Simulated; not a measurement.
**Mn: one candidate structure**

Aim: relax Mn from this start, O type (P6_3/mmc, No. 194), and see where it ends.

Computed with an electronic-structure code (DFT PBE, scalar-relativistic, plane waves, PAW, unless a step's input says otherwise).

**1. The system as given**

Symmetry: P6_3/mmc, No. 194, hexagonal system. The conventional cell has a = 2.966 Å, b = 2.966 Å, c = 7.614 Å, α = 90.00°, β = 90.00°, γ = 120.00°. Mn (site symmetry 3m) is surrounded by 1 Mn at 1.36 Å.

Structure file:

```cif
data_structure
_symmetry_space_group_name_H-M 'P6_3/mmc'
_symmetry_Int_Tables_number 194
_cell_length_a 2.9657
_cell_length_b 2.9657
_cell_length_c 7.6141
_cell_angle_alpha 90.000
_cell_angle_beta 90.000
_cell_angle_gamma 120.000
_cell_volume 58.00
loop_
_atom_site_label
_atom_site_type_symbol
_atom_site_symmetry_multiplicity
_atom_site_Wyckoff_symbol
_atom_site_fract_x
_atom_site_fract_y
_atom_site_fract_z
_atom_site_occupancy
Mn1 Mn 4 f 0.33333 0.66667 0.16100 1
```

**2. Probe: one point at the start**

Input file input.yaml:

```yaml
crystal:
  lattice:
    - [2.9657376432, 0.0, 0.0]
    - [-1.4828688216, 2.5684041399, 0.0]
    - [0.0, 0.0, 7.6141071831]
  atoms:
    - { symbol: Mn, position: [0.3333333333, 0.6666666667, 0.161], spin: 4.0 }
    - { symbol: Mn, position: [0.6666666667, 0.3333333333, 0.661], spin: 4.0 }
    - { symbol: Mn, position: [0.3333333333, 0.6666666667, 0.339], spin: 4.0 }
    - { symbol: Mn, position: [0.6666666667, 0.3333333333, 0.839], spin: 4.0 }
basis:
  ecutwfc: 420
kpoints:
  mp_grid: { grid: [9, 9, 4] }
hamiltonian:
  xc: pbe
scf:
  occupations: { method: gaussian, width: 0.1 }
  lower_state_search: "off"
output:
  forces: true
  stress: true
  eigenvalues: true
  populations: true
magnetization:
  spin_polarized: true
```

What it wrote, shortened:

```text
Warning: RAYON_NUM_THREADS=1 ignored (pool sized by the plan → 1); use --threads N
[...]
Pseudopotentials: kind: paw
Pseudopotential: Mn, paw, valence charge 15, recommended cutoff 420 eV (normal), Mn.paw
Functional definition: PBE
[...]
Crystal: 4 atoms, lattice volume = 57.998 Å³
Basis set: ecut = 420 eV, 1117 PW (Γ), exchange–correlation on 40×40×108 points (8 copies of the dense FFT grid, shifted against one another)
Bands: 46, of which v1, the nominal top of the filled ones, is band 30 counted from 1 (29 counted from 0)
Symmetry: 24 space group operations
Space group: P63/mmc (ITA 194), of the structure as read, at distance tolerance 3.9e-5 Å
Magnetic group: BNS 194.263 (UNI 1493), of the structure as read, at distance tolerance 3.9e-5 Å
k-points: 36 of 324
[...]
Starting moments: Σ|m| = 16 μB on 4 of 4 sites
[...]
WARN: the starting moments were not kept: the SCF closed with an absolute magnetisation of 1.4e-5 μB, where they sum to 16 μB in size (4 sites). That is at most 0.1 of that sum. Measured as dr2_m measures the in/out step, that magnetisation stands 3.1e-11 eV from none, at or under the [...]
Free energy (F): -15578.759220 eV
[...]
E sigma→0 (E₀):  -15578.748585 eV
Entropy (-TS):   -0.021269 eV (-5.317 meV/atom)
Fermi energy:    14.885236 eV
[...]
--- Forces (eV/Å), atoms counted from 1 ---
  atom   1  Mn    -0.00000000     0.00000000   -49.86236487
  atom   2  Mn    -0.00000000    -0.00000000   -49.86236487
  atom   3  Mn    -0.00000000     0.00000000    49.86236487
  atom   4  Mn    -0.00000000    -0.00000000    49.86236487
[...]
--- Stress (GPa, compression-positive) ---
      -14.112956      -0.000000       0.000000
       -0.000000     -14.112956       0.000000
        0.000000       0.000000     358.036989
  P = ⅓ Tr σ = 109.9370 GPa (1099.370 kbar)
--- Band table (eV; the first three rows and the last of 72) ---
[...]
--- Löwdin populations: 4 sites ---
  site symbol       q [e]    m [muB]
     0     Mn     14.7894    -0.0000
     1     Mn     14.7894    -0.0000
     2     Mn     14.7894    -0.0000
     3     Mn     14.7894    -0.0000
  spilling = 0.014038 (of n_electrons = 60.000000)
```

Run time: 11 s. Hardware: 1 thread of an x86-64 CPU, shared host; peak memory 0.47 GiB.

Site by site:

```
atom  Löwdin electrons
 Mn1             14.79
 Mn2             14.79
 Mn3             14.79
 Mn4             14.79
```

The Löwdin counts miss 0.84 of the 60 electrons, which the atomic orbitals do not span, so they are no charges.

From the probe: pressure 109.9 GPa, largest force 49.86 eV/Å, gap on this mesh none (metal). With stress or forces this large, a rough relaxation on a coarse mesh goes ahead of the careful one.

(Part 1 of 4 ends here.)
